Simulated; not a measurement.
# MnAl6: a trial structure relaxed, part 3 of 3

Where does MnAl6 go from the start given, CaB6 type (Pm-3m, No. 221)?

DFT PBE, scalar-relativistic, plane waves, PAW.

### 5 Changing settings: preconditioner resta, dr2_threshold 1.0e-11

Contents of input.yaml:

```yaml
crystal:
  lattice:
    - [6.2225688804, 0.0, 0.0]
    - [0.0, 6.2225688804, 0.0]
    - [0.0, 0.0, 6.2225688804]
  atoms:
    - { symbol: Mn, position: [0.0, 0.0, 0.0], spin: 5.97 }
    - { symbol: Al, position: [0.5, 0.5, 0.1986721916] }
    - { symbol: Al, position: [0.5, 0.5, 0.8013278084] }
    - { symbol: Al, position: [0.1986721916, 0.5, 0.5] }
    - { symbol: Al, position: [0.8013278084, 0.5, 0.5] }
    - { symbol: Al, position: [0.5, 0.1986721916, 0.5] }
    - { symbol: Al, position: [0.5, 0.8013278084, 0.5] }
basis:
  ecutwfc: 420
kpoints:
  mp_grid: { grid: [6, 6, 6] }
hamiltonian:
  xc: pbe
scf:
  occupations: { method: gaussian, width: 0.1 }
  mixing: { preconditioner: resta }
  convergence: { dr2_threshold: 1.0e-11 }
output:
  forces: true
  eigenvalues: true
  stress: true
magnetization:
  spin_polarized: true
relax:
  adjacent_minimum: "off"
  f_tol: 0.01
  max_steps: 80
  cell: { stress_tol: 0.05 }
```

Command:

```
dft run input.yaml --threads 1 --pin off --max-ram 2560MiB --backend cpu --events-out ev --progress --plain --runs-dir out
```

The program printed:

```text
Warning: where an SCF of this run starts from atoms to list the orders of its open shells, Mn (site 0, from 0) starts with 5.00 μB on its 3d shell, in the place of the 5.97 μB that the deck gives it: its open shells can hold no more by Hund's first rule. To start from spheres of the given moment, type scf.initial_density.shell_occupations: []
Warning: RAYON_NUM_THREADS=1 ignored (pool sized by the plan → 1); use --threads N
Engine: dft, x86_64-unknown-linux-gnu
Pseudopotentials: kind: paw
Pseudopotential: Mn, paw, valence charge 15, recommended cutoff 420 eV (normal), Mn.paw
Pseudopotential: Al, paw, valence charge 3, recommended cutoff 420 eV (normal), Al.paw
Functional definition: PBE
  parameter kappa = 0.804
  parameter beta = 0.06672455060314922
  exchange = pbe_x(kappa = kappa, mu = beta*pi^2/3)
  correlation = pbe_c(beta = beta)
Crystal: 7 atoms, lattice volume = 240.940 Å³
Basis set: ecut = 420 eV, 4729 PW (Γ), exchange–correlation on 90×90×90 points (8 copies of the dense FFT grid, shifted against one another)
Bands: 27, of which v1, the nominal top of the filled ones, is band 17 counted from 1 (16 counted from 0)
Symmetry: 48 space group operations
Space group: Pm-3m (ITA 221), of the structure as read, at distance tolerance 6.2e-5 Å
Magnetic group: BNS 221.92 (UNI 1594), of the structure as read, at distance tolerance 6.2e-5 Å
k-points: 20 of 216
Non-local potential: Mn, projectors of the file, l = 0: 3, l = 1: 2, l = 2: 3, l = 3: 1
Non-local potential: Al, projectors of the file, l = 0: 2, l = 1: 2, l = 2: 1
PAW form: soft (Blöchl's): semilocal exchange-correlation on the pseudo side does not see the compensation charge
PAW one-centre angular grid: Mn, 590 points (default); XC on 64 Gauss nodes
PAW one-centre angular grid: Al, 110 points (default); XC on 64 Gauss nodes
Starting moments: Σ|m| = 5.97 μB on 1 of 7 sites
Initial wavefunctions: pseudopotential atomic-orbital guess
Functional: x = pbe(κ = 0.804, μ = 0.2195149727645171), c = pbe(β = 0.06672455060314922)
SCF iter   1: F=—  HF=-7119.617844 eV  |F-HF|=—  |Δ(HF+E_count)|=         —  Δρ=1.83e-2 (↑1.83e-2 ↓1.76e-2)  dr2=1.36e1  dr2_m=3.79e-2  M=5.053 μB ∫|m|=5.201 μB  β_m=0.30  ethr=3.10e-3  ⟨swp⟩=7.1  Hψ=5658  notcnv=0
Mixer restart at iter 1: flushing history
preconditioner: resta → none: no Penn estimate of ε∞ (the spectrum reads as a metal's), so the residual is mixed unfiltered; type scf.mixing.eps_inf to filter at a value of your own  [metal: Δε(μ)=0.087 eV  Ē_g=5.657 eV  σ=0.100 eV  W_gap=0.39  ℏωp=12.0 eV]
SCF iter   2: F=—  HF=-7116.871853 eV  |F-HF|=—  |Δ(HF+E_count)|=    2.75e0  Δρ=1.15e-2 (↑1.15e-2 ↓7.97e-3)  dr2=1.38e0  dr2_m=1.98e-2  M=5.404 μB ∫|m|=5.404 μB  β_m=0.28  ethr=3.10e-3  ⟨swp⟩=3.6  Hψ=2381  notcnv=0  defer=168
SCF iter   3: F=—  HF=-7116.796487 eV  |F-HF|=—  |Δ(HF+E_count)|=   7.54e-2  Δρ=5.94e-3 (↑5.94e-3 ↓5.85e-3)  dr2=2.94e-1  dr2_m=1.20e-2  M=5.620 μB ∫|m|=5.620 μB  β_m=0.41  ethr=3.10e-3  ⟨swp⟩=2.7  Hψ=1955  notcnv=0  defer=168
SCF iter   4: F=—  HF=-7116.807529 eV  |F-HF|=—  |Δ(HF+E_count)|=         —  Δρ=2.54e-3 (↑2.48e-3 ↓2.54e-3)  dr2=4.96e-2  dr2_m=1.87e-3  M=5.716 μB ∫|m|=5.717 μB  β_m=0.41  ethr=8.92e-4  ⟨swp⟩=2.5  Hψ=1739  notcnv=0  defer=169
Mixer restart at iter 4: flushing history
SCF iter   5: F=—  HF=-7116.833150 eV  |F-HF|=—  |Δ(HF+E_count)|=   2.56e-2  Δρ=1.62e-3 (↑1.62e-3 ↓1.51e-3)  dr2=1.06e-2  dr2_m=2.86e-3  M=5.744 μB ∫|m|=5.744 μB  β_m=0.51  ethr=1.50e-4  ⟨swp⟩=2.7  Hψ=1795  notcnv=0  defer=168
SCF iter   6: F=—  HF=-7116.844558 eV  |F-HF|=—  |Δ(HF+E_count)|=   1.14e-2  Δρ=1.40e-3 (↑6.41e-4 ↓1.40e-3)  dr2=7.04e-3  dr2_m=1.44e-3  M=5.762 μB ∫|m|=5.762 μB  β_m=0.61  ethr=3.21e-5  ⟨swp⟩=2.1  Hψ=1605  notcnv=0  defer=163
SCF iter   7: F=—  HF=-7116.861957 eV  |F-HF|=—  |Δ(HF+E_count)|=   1.74e-2  Δρ=7.22e-4 (↑6.90e-4 ↓7.22e-4)  dr2=4.04e-3  dr2_m=9.43e-4  M=5.769 μB ∫|m|=5.770 μB  β_m=0.59  ethr=2.13e-5  ⟨swp⟩=2.3  Hψ=1676  notcnv=0  defer=163
SCF iter   8: F=—  HF=-7116.865364 eV  |F-HF|=—  |Δ(HF+E_count)|=   3.41e-3  Δρ=6.96e-4 (↑5.28e-4 ↓6.96e-4)  dr2=8.66e-4  dr2_m=7.76e-4  M=5.774 μB ∫|m|=5.774 μB  β_m=0.79  ethr=1.22e-5  ⟨swp⟩=2.1  Hψ=1670  notcnv=0  defer=152
SCF iter   9: F=—  HF=-7116.868458 eV  |F-HF|=—  |Δ(HF+E_count)|=   3.09e-3  Δρ=1.57e-4 (↑1.45e-4 ↓1.57e-4)  dr2=1.05e-4  dr2_m=3.57e-5  M=5.760 μB ∫|m|=5.760 μB  β_m=0.70  ethr=2.62e-6  ⟨swp⟩=2.2  Hψ=1700  notcnv=0  defer=142
SCF iter  10: F=—  HF=-7116.868568 eV  |F-HF|=—  |Δ(HF+E_count)|=   1.10e-4  Δρ=2.97e-5 (↑2.53e-5 ↓2.97e-5)  dr2=3.20e-6  dr2_m=1.31e-6  M=5.755 μB ∫|m|=5.755 μB  β_m=0.80  ethr=3.19e-7  ⟨swp⟩=2.5  Hψ=1732  notcnv=0  defer=126
SCF iter  11: F=—  HF=-7116.868539 eV  |F-HF|=—  |Δ(HF+E_count)|=   2.86e-5  Δρ=1.57e-5 (↑1.57e-5 ↓1.30e-5)  dr2=1.21e-6  dr2_m=3.71e-7  M=5.752 μB ∫|m|=5.753 μB  β_m=0.75  ethr=9.71e-9  ⟨swp⟩=2.1  Hψ=1619  notcnv=0  defer=126
SCF iter  12: F=—  HF=-7116.868541 eV  |F-HF|=—  |Δ(HF+E_count)|=   1.58e-6  Δρ=7.55e-6 (↑7.40e-6 ↓7.55e-6)  dr2=3.86e-7  dr2_m=9.63e-8  M=5.751 μB ∫|m|=5.751 μB  β_m=0.87  ethr=3.67e-9  ⟨swp⟩=2.0  Hψ=1554  notcnv=0  defer=126
SCF iter  13: F=—  HF=-7116.868542 eV  |F-HF|=—  |Δ(HF+E_count)|=   4.53e-7  Δρ=2.06e-6 (↑1.62e-6 ↓2.06e-6)  dr2=6.33e-9  dr2_m=7.02e-9  M=5.749 μB ∫|m|=5.750 μB  β_m=0.94  ethr=1.17e-9  ⟨swp⟩=2.0  Hψ=1601  notcnv=0  defer=126
SCF iter  14: F=—  HF=-7116.868542 eV  |F-HF|=—  |Δ(HF+E_count)|=   5.01e-8  Δρ=7.49e-7 (↑6.21e-7 ↓7.49e-7)  dr2=4.37e-9  dr2_m=5.52e-10  M=5.749 μB ∫|m|=5.749 μB  β_m=0.94  ethr=1.92e-11  ⟨swp⟩=2.5  Hψ=1863  notcnv=0  defer=126
SCF iter  15: F=—  HF=-7116.868542 eV  |F-HF|=—  |Δ(HF+E_count)|=   3.92e-9  Δρ=2.99e-7 (↑2.31e-7 ↓2.99e-7)  dr2=7.50e-10  dr2_m=4.49e-11  M=5.749 μB ∫|m|=5.749 μB  β_m=0.92  ethr=1.32e-11  ⟨swp⟩=2.0  Hψ=1754  notcnv=0  defer=126
SCF iter  16: F=—  HF=-7116.868542 eV  |F-HF|=—  |Δ(HF+E_count)|=  2.03e-10  Δρ=4.53e-8 (↑4.53e-8 ↓3.65e-8)  dr2=7.30e-12  dr2_m=2.48e-12  M=5.749 μB ∫|m|=5.749 μB  β_m=0.91  ethr=2.27e-12  ⟨swp⟩=2.3  Hψ=1611  notcnv=0  defer=126
SCF iter  17: F=—  HF=-7116.868542 eV  |F-HF|=—  |Δ(HF+E_count)|=  2.36e-11  Δρ=1.80e-8 (↑1.21e-8 ↓1.80e-8)  dr2=3.65e-12  dr2_m=2.37e-13  M=5.749 μB ∫|m|=5.749 μB  β_m=0.91  ethr=1.00e-12  ⟨swp⟩=1.4  Hψ=1101  notcnv=0  defer=126
SCF iter  18: F=-7116.868542 eV  HF=-7116.868542 eV  |F-HF|=1.82e-12  |Δ(HF+E_count)|=  3.64e-12  Δρ=9.51e-9 (↑3.17e-9 ↓9.51e-9)  dr2=2.20e-13  dr2_m=6.15e-14  M=5.749 μB ∫|m|=5.749 μB  ethr=1.00e-12  ⟨swp⟩=12.6  Hψ=5986  notcnv=0
SCF 1 converged in 18 iterations: F = -7116.868542 eV  dr2 = 2.20e-13
relax step   1: F+E_penalty+E_count = -7116.86854156 eV  Δ(F+E_penalty+E_count) = +0.000e0 eV  max|allowed force component| = 4.203e-2 eV/Å  Δτ_max = 0.0000 Å  P = +0.091 GPa  Ω = 240.940 Å³  (18 SCF iters, accepted)
Crystal: 7 atoms, lattice volume = 241.377 Å³
Initial density: handed on by an earlier stage of this run
Starting moments: Σ|m| = 5.97 μB on 1 of 7 sites; this step starts from the density that it was given
Initial wavefunctions: those handed on with the density
iter 1 solved again at ethr=9.41e-7 eV; its pass at ethr=3.10e-3 eV (dr2=3.10e-4 eV) is discarded
SCF iter   1: F=—  HF=-7116.868886 eV  |F-HF|=—  |Δ(HF+E_count)|=         —  Δρ=9.01e-5 (↑8.09e-5 ↓9.01e-5)  dr2=3.43e-4  dr2_m=2.22e-6  M=5.749 μB ∫|m|=5.750 μB  β_m=0.65  ethr=9.41e-7  ⟨swp⟩=1.9  Hψ=5076  notcnv=0
preconditioner: resta → none: no Penn estimate of ε∞ (the spectrum reads as a metal's), so the residual is mixed unfiltered; type scf.mixing.eps_inf to filter at a value of your own  [metal: Δε(μ)=0.016 eV  Ē_g=5.185 eV  σ=0.100 eV  W_gap=0.09  ℏωp=12.0 eV]
SCF iter   2: F=—  HF=-7116.868921 eV  |F-HF|=—  |Δ(HF+E_count)|=   3.52e-5  Δρ=1.52e-4 (↑9.18e-5 ↓1.52e-4)  dr2=7.45e-4  dr2_m=3.28e-6  M=5.748 μB ∫|m|=5.748 μB  β_m=0.21  ethr=9.41e-7  ⟨swp⟩=2.1  Hψ=1555  notcnv=0
SCF iter   3: F=—  HF=-7116.868797 eV  |F-HF|=—  |Δ(HF+E_count)|=   1.24e-4  Δρ=5.93e-5 (↑2.54e-5 ↓5.93e-5)  dr2=5.50e-5  dr2_m=1.95e-6  M=5.749 μB ∫|m|=5.749 μB  β_m=0.43  ethr=9.41e-7  ⟨swp⟩=2.0  Hψ=1361  notcnv=0
SCF iter   4: F=—  HF=-7116.868790 eV  |F-HF|=—  |Δ(HF+E_count)|=   7.05e-6  Δρ=1.54e-5 (↑1.54e-5 ↓1.11e-5)  dr2=1.31e-6  dr2_m=2.17e-7  M=5.749 μB ∫|m|=5.749 μB  β_m=0.53  ethr=1.67e-7  ⟨swp⟩=2.5  Hψ=1480  notcnv=0
SCF iter   5: F=—  HF=-7116.868790 eV  |F-HF|=—  |Δ(HF+E_count)|=   2.45e-7  Δρ=5.71e-6 (↑4.06e-6 ↓5.71e-6)  dr2=1.30e-7  dr2_m=2.79e-8  M=5.748 μB ∫|m|=5.749 μB  β_m=0.57  ethr=3.97e-9  ⟨swp⟩=2.3  Hψ=1558  notcnv=0
SCF iter   6: F=—  HF=-7116.868790 eV  |F-HF|=—  |Δ(HF+E_count)|=   8.09e-8  Δρ=1.43e-6 (↑1.43e-6 ↓1.21e-6)  dr2=3.69e-9  dr2_m=3.15e-9  M=5.748 μB ∫|m|=5.749 μB  β_m=0.64  ethr=3.94e-10  ⟨swp⟩=2.2  Hψ=1722  notcnv=0
SCF iter   7: F=—  HF=-7116.868790 eV  |F-HF|=—  |Δ(HF+E_count)|=   1.87e-8  Δρ=7.25e-7 (↑4.87e-7 ↓7.25e-7)  dr2=7.17e-10  dr2_m=7.57e-10  M=5.748 μB ∫|m|=5.749 μB  β_m=0.81  ethr=1.12e-11  ⟨swp⟩=2.5  Hψ=1896  notcnv=0
SCF iter   8: F=—  HF=-7116.868790 eV  |F-HF|=—  |Δ(HF+E_count)|=   8.22e-9  Δρ=6.11e-7 (↑1.80e-7 ↓6.11e-7)  dr2=1.42e-9  dr2_m=3.22e-10  M=5.748 μB ∫|m|=5.749 μB  β_m=0.81  ethr=2.17e-12  ⟨swp⟩=3.1  Hψ=1974  notcnv=0
SCF iter   9: F=—  HF=-7116.868790 eV  |F-HF|=—  |Δ(HF+E_count)|=   1.25e-9  Δρ=4.15e-7 (↑6.51e-8 ↓4.15e-7)  dr2=7.67e-10  dr2_m=1.16e-10  M=5.748 μB ∫|m|=5.749 μB  β_m=0.90  ethr=2.17e-12  ⟨swp⟩=2.1  Hψ=1493  notcnv=0
SCF iter  10: F=—  HF=-7116.868790 eV  |F-HF|=—  |Δ(HF+E_count)|=  7.69e-10  Δρ=1.55e-7 (↑3.51e-8 ↓1.55e-7)  dr2=1.21e-10  dr2_m=1.61e-11  M=5.748 μB ∫|m|=5.749 μB  β_m=0.95  ethr=2.17e-12  ⟨swp⟩=2.0  Hψ=1350  notcnv=0
SCF iter  11: F=—  HF=-7116.868790 eV  |F-HF|=—  |Δ(HF+E_count)|=  1.41e-10  Δρ=1.49e-8 (↑1.22e-8 ↓1.49e-8)  dr2=7.88e-13  dr2_m=3.29e-13  M=5.748 μB ∫|m|=5.749 μB  β_m=0.95  ethr=1.00e-12  ⟨swp⟩=1.7  Hψ=1312  notcnv=0
SCF iter  12: F=-7116.868790 eV  HF=-7116.868790 eV  |F-HF|=5.46e-12  |Δ(HF+E_count)|=  3.64e-12  Δρ=3.65e-8 (↑8.48e-9 ↓3.65e-8)  dr2=5.68e-12  dr2_m=8.94e-13  M=5.748 μB ∫|m|=5.749 μB  ethr=1.00e-12  ⟨swp⟩=3.8  Hψ=3620  notcnv=0
SCF 2 converged in 12 iterations: F = -7116.868790 eV  dr2 = 5.68e-12
relax step   2: F+E_penalty+E_count = -7116.86879022 eV  Δ(F+E_penalty+E_count) = -2.487e-4 eV  max|allowed force component| = 5.393e-3 eV/Å  Δτ_max = 0.0016 Å  P = +0.020 GPa  Ω = 241.377 Å³  energy of the carried Pulay correction = -8.015e-5 eV  (12 SCF iters, accepted)
Initial wavefunctions: pseudopotential atomic-orbital guess (no wavefunctions were taken with the density)
iter 1 solved again at ethr=2.64e-7 eV; its pass at ethr=3.10e-3 eV (dr2=8.72e-5 eV) is discarded
SCF iter   1: F=—  HF=-7116.868913 eV  |F-HF|=—  |Δ(HF+E_count)|=         —  Δρ=1.50e-6 (↑1.11e-6 ↓1.50e-6)  dr2=1.55e-9  dr2_m=7.23e-10  M=5.748 μB ∫|m|=5.749 μB  β_m=0.65  ethr=2.64e-7  ⟨swp⟩=3.5  Hψ=8776  notcnv=0
eigensolver tolerance schedule: the retry pair's looser diagonalisation over-reported the residual by 56374.14 of it (diagonalisation noise at an unbounded share of the residual, at the tolerance the schedule requests for it); recorded, not acted on — ethr = c·dr2/N_el stays at c = 1.0e-1
preconditioner: resta → none: no Penn estimate of ε∞ (the spectrum reads as a metal's), so the residual is mixed unfiltered; type scf.mixing.eps_inf to filter at a value of your own  [metal: Δε(μ)=0.016 eV  Ē_g=5.187 eV  σ=0.100 eV  W_gap=0.09  ℏωp=12.0 eV]
SCF iter   2: F=—  HF=-7116.868891 eV  |F-HF|=—  |Δ(HF+E_count)|=   2.14e-5  Δρ=5.98e-7 (↑3.87e-7 ↓5.98e-7)  dr2=5.16e-10  dr2_m=1.19e-10  M=5.748 μB ∫|m|=5.749 μB  β_m=0.54  ethr=4.69e-12  ⟨swp⟩=3.3  Hψ=2425  notcnv=0
SCF iter   3: F=—  HF=-7116.868891 eV  |F-HF|=—  |Δ(HF+E_count)|=   4.25e-8  Δρ=3.50e-7 (↑3.50e-7 ↓2.61e-7)  dr2=5.24e-10  dr2_m=7.85e-11  M=5.748 μB ∫|m|=5.749 μB  β_m=0.48  ethr=1.56e-12  ⟨swp⟩=2.0  Hψ=1749  notcnv=0
SCF iter   4: F=—  HF=-7116.868891 eV  |F-HF|=—  |Δ(HF+E_count)|=   1.14e-8  Δρ=1.61e-7 (↑1.09e-7 ↓1.61e-7)  dr2=5.41e-11  dr2_m=3.21e-11  M=5.748 μB ∫|m|=5.749 μB  β_m=0.69  ethr=1.56e-12  ⟨swp⟩=2.4  Hψ=1510  notcnv=0
SCF iter   5: F=—  HF=-7116.868891 eV  |F-HF|=—  |Δ(HF+E_count)|=  8.90e-10  Δρ=1.01e-7 (↑3.48e-8 ↓1.01e-7)  dr2=2.59e-11  dr2_m=7.55e-12  M=5.748 μB ∫|m|=5.749 μB  β_m=0.68  ethr=1.00e-12  ⟨swp⟩=2.2  Hψ=1257  notcnv=0
SCF iter   6: F=—  HF=-7116.868891 eV  |F-HF|=—  |Δ(HF+E_count)|=  6.09e-11  Δρ=5.10e-8 (↑2.43e-8 ↓5.10e-8)  dr2=3.12e-12  dr2_m=2.87e-12  M=5.748 μB ∫|m|=5.749 μB  β_m=0.84  ethr=1.00e-12  ⟨swp⟩=1.6  Hψ=1135  notcnv=0
SCF iter   7: F=-7116.868891 eV  HF=-7116.868891 eV  |F-HF|=0.00e0  |Δ(HF+E_count)|=  2.36e-11  Δρ=8.20e-9 (↑7.45e-9 ↓8.20e-9)  dr2=1.48e-12  dr2_m=3.09e-14  M=5.748 μB ∫|m|=5.749 μB  ethr=1.00e-12  ⟨swp⟩=4.9  Hψ=4443  notcnv=0
SCF 3 converged in 7 iterations: F = -7116.868891 eV  dr2 = 1.48e-12
relax step   3: F+E_penalty+E_count = -7116.86889134 eV  Δ(F+E_penalty+E_count) = -1.011e-4 eV  max|allowed force component| = 5.376e-3 eV/Å  Δτ_max = 0.0000 Å  P = +0.021 GPa  Ω = 241.377 Å³  stress off target by 2.10e-2 GPa  SCF on the basis re-selected at this cell (its energy is not comparable with the rows above)  (7 SCF iters)
basis re-selected at this cell: Δ(F+E_penalty+E_count) = -1.011e-4 eV, ΔP = +0.001 GPa vs the last step (what re-selecting the basis moved, of the pressure what is left beyond the Pulay correction that the steps carried, after the strain that the cell walked since its last selection, with what the two solves' SCF thresholds leave and, on support functions, any second-order correction that the steps lacked; it is no measure of the basis error at this ecutwfc). This SCF's stress stands 2.10e-2 GPa from its target on what of the cell is left free (relax.cell.stress_tol is 5.00e-2 GPa) and its largest allowed force component is 5.38e-3 eV/Å (relax.f_tol is 1.00e-2 eV/Å): within both
SCF converged after 7 iterations
Magnetization: 5.7483 μB (19.3741 up, 13.6259 down)
Absolute magnetization: 5.7488 μB (∫|ρ↑−ρ↓|, with the PAW one-centre terms)
Spin contamination: 0.1395 ħ² per cell (⟨S²⟩ above its minimum at these occupations)
Per-site moments (μB) at R_I (Å): [(5.422485524442453, 1.886245758575087), (0.016362833108164773, 1.0191930966526173), (0.016362833108164547, 1.0191930966526173), (0.016362833108164554, 1.0191930966526173), (0.016362833108164606, 1.0191930966526173), (0.016362833108164578, 1.0191930966526173), (0.016362833108164544, 1.0191930966526173)]
Free energy (F): -7116.868891 eV
Harris-Foulkes:  -7116.868891 eV  (|F-HF|=0.00e0)
Internal energy: -7116.844197 eV  (E = F + TS)
E sigma→0 (E₀):  -7116.856544 eV
Entropy (-TS):   -0.024694 eV (-3.528 meV/atom)
Fermi energy:    1.901421 eV
--- Per-component energies (eV) ---
  E_band       = -474.971226
  E_kinetic    = 417.460810
  E_local      = -3516.985191  (includes V_loc(G=0)·N_el)
  E_nonlocal   = 320.679607
  E_hartree    = 1467.890535
  E_xc         = -336.782722
  E_vxc        = -298.453746  (∫ρ·V_xc dr)
  E_paw        = -4112.907029  (= ΣΔE_a)
  E_vpaw       = -333.453776  (= ΣTr[D̂ρ^β])
  E_aug_tail   = -0.000023  (compensation charges beyond the density's cutoff)
  E_ewald      = -1356.200183
  E_smearing   = -0.024694  (= −TS)
  E_closure    = -0.000000  (closes the sum)
  Σ components = -7116.868891   (vs F -7116.868891, Δ=0.00e0)
--- Forces (eV/Å), atoms counted from 1 ---
  atom   1  Mn     0.00000000    -0.00000000     0.00000000
  atom   2  Al    -0.00000000     0.00000000     0.00537631
  atom   3  Al     0.00000000    -0.00000000    -0.00537631
  atom   4  Al     0.00537631    -0.00000000     0.00000000
  atom   5  Al    -0.00537631     0.00000000    -0.00000000
  atom   6  Al    -0.00000000     0.00537631     0.00000000
  atom   7  Al     0.00000000    -0.00537631    -0.00000000
  max |Σ_I F_I| component: 1.73e-17 eV/Å
--- Stress (GPa, compression-positive) ---
        0.021028       0.000000      -0.000000
        0.000000       0.021028       0.000000
       -0.000000       0.000000       0.021028
  P = ⅓ Tr σ = 0.0210 GPa (0.210 kbar)
--- Band table (eV; the first three rows and the last of 40) ---
  k-point 0 ↑: bands = ["-81.2439", "-49.9846", "-49.9846", "-49.9846", "-6.4004", "-2.2461", "-2.2461", "-2.1664", "-2.1664", "-2.1664", "-1.8913", "-1.8913", "-1.8913", "-1.7067", "-1.7067", "-1.1198", "0.9130", "2.4342", "2.4342", "2.4342", "3.8347", "3.8347", "3.8347", "3.8966", "3.8966", "3.8966", "6.3487"]
  k-point 1 ↑: bands = ["-81.2439", "-49.9846", "-49.9846", "-49.9846", "-6.3542", "-2.7348", "-2.2384", "-2.2031", "-2.1790", "-2.1790", "-2.1661", "-1.8462", "-1.8462", "-1.7060", "-1.3021", "-0.4539", "0.7465", "2.0136", "2.0136", "2.4482", "3.7040", "3.9482", "3.9482", "3.9788", "4.4621", "4.4621", "6.0995"]
  k-point 2 ↑: bands = ["-81.2439", "-49.9846", "-49.9846", "-49.9846", "-6.2505", "-3.3830", "-2.2229", "-2.2021", "-2.1976", "-2.1976", "-2.1655", "-1.7568", "-1.7568", "-1.7046", "-1.1372", "0.3867", "0.8154", "1.4943", "1.4943", "2.4770", "3.4062", "4.1621", "4.1621", "4.2698", "4.7467", "5.1949", "5.1949"]
  k-point 19 ↓: bands = ["-76.2605", "-45.0800", "-45.0800", "-45.0800", "-5.6796", "-3.3758", "-3.3758", "-3.3758", "0.4884", "0.4884", "0.4884", "1.8777", "1.9058", "1.9058", "1.9058", "2.2105", "2.2105", "2.2105", "2.3046", "2.3046", "4.1525", "4.1525", "4.2033", "6.1347", "6.1347", "6.1347", "6.2998"]
--- Relaxed structure (2 steps of the walk, 2 accepted, 1 SCFs on fresh bases) ---
  F+E_penalty+E_count = -7116.86889134 eV   max|allowed force component| = 5.376e-3 eV/Å   (the final SCF, on the basis selected at the relaxed cell)
  cell:  # Å, volume = 241.3767 Å³
    - [6.2263252668497575, 8.024708101613482e-35, -3.209883240645393e-35]
    - [1.6049416203226965e-35, 6.2263252668497575, 0.0]
    - [-1.6049416203226965e-35, 0.0, 6.2263252668497575]
  atoms:
    - { symbol: Mn, position: [-9.956404026552432e-21, -4.978202013276229e-21, 1.197498140881158e-36] }
    - { symbol: Al, position: [0.5, 0.5, 0.19841327247671914] }
    - { symbol: Al, position: [0.5, 0.5, 0.8015867275232808] }
    - { symbol: Al, position: [0.19841327247671914, 0.5, 0.5] }
    - { symbol: Al, position: [0.8015867275232808, 0.5, 0.5] }
    - { symbol: Al, position: [0.5, 0.19841327247671914, 0.5] }
    - { symbol: Al, position: [0.5, 0.8015867275232808, 0.5] }
```

Wall time 37 s (1 thread of Intel Xeon 6975P-C (Granite Rapids), shared host); peak memory 0.65 GiB.

| run | ending | energy change | pressure (GPa) | gap (eV) | abs. moment (μB) | force (eV/Å) | cycles | time |
| --- | --- | --- | --- | --- | --- | --- | --- | --- |
| step 4 | converged | 0 | 0.0 | 0.00 | 5.75 | 0.01 | - | 33 s |
| variant | converged | 0.0 meV/atom | 0.0 | 0.00 | 5.75 | 0.01 | - | 37 s |

Same state: the changed mixing and convergence setting leaves the energy within 0.5 meV/atom.

### 6 Results

This closing draws on all 3 parts. Changes of volume or cell count from the first structure of part 1.

Formation energies count from the elements, computed with the same settings in runs not shown here.

```
                          quantity                                                                      value
                              cell  a = 6.226 Å, b = 6.226 Å, c = 6.226 Å, α = 90.00°, β = 90.00°, γ = 90.00°
                       space group                                                            Pm-3m (No. 221)
                            volume                                                              34.48 Å³/atom
                   gap on the mesh                                                               none (metal)
formation energy from the elements                                                             +1.004 eV/atom
                    largest moment                                                                    5.42 μB
```

What this shows: The space group stayed Pm-3m, and from the first guess the volume went from 15.14 to 34.48 Å³/atom. The formation energy of +1.00 eV/atom is positive, so the elements lie lower than this structure; another structure of the compound can lie lower.
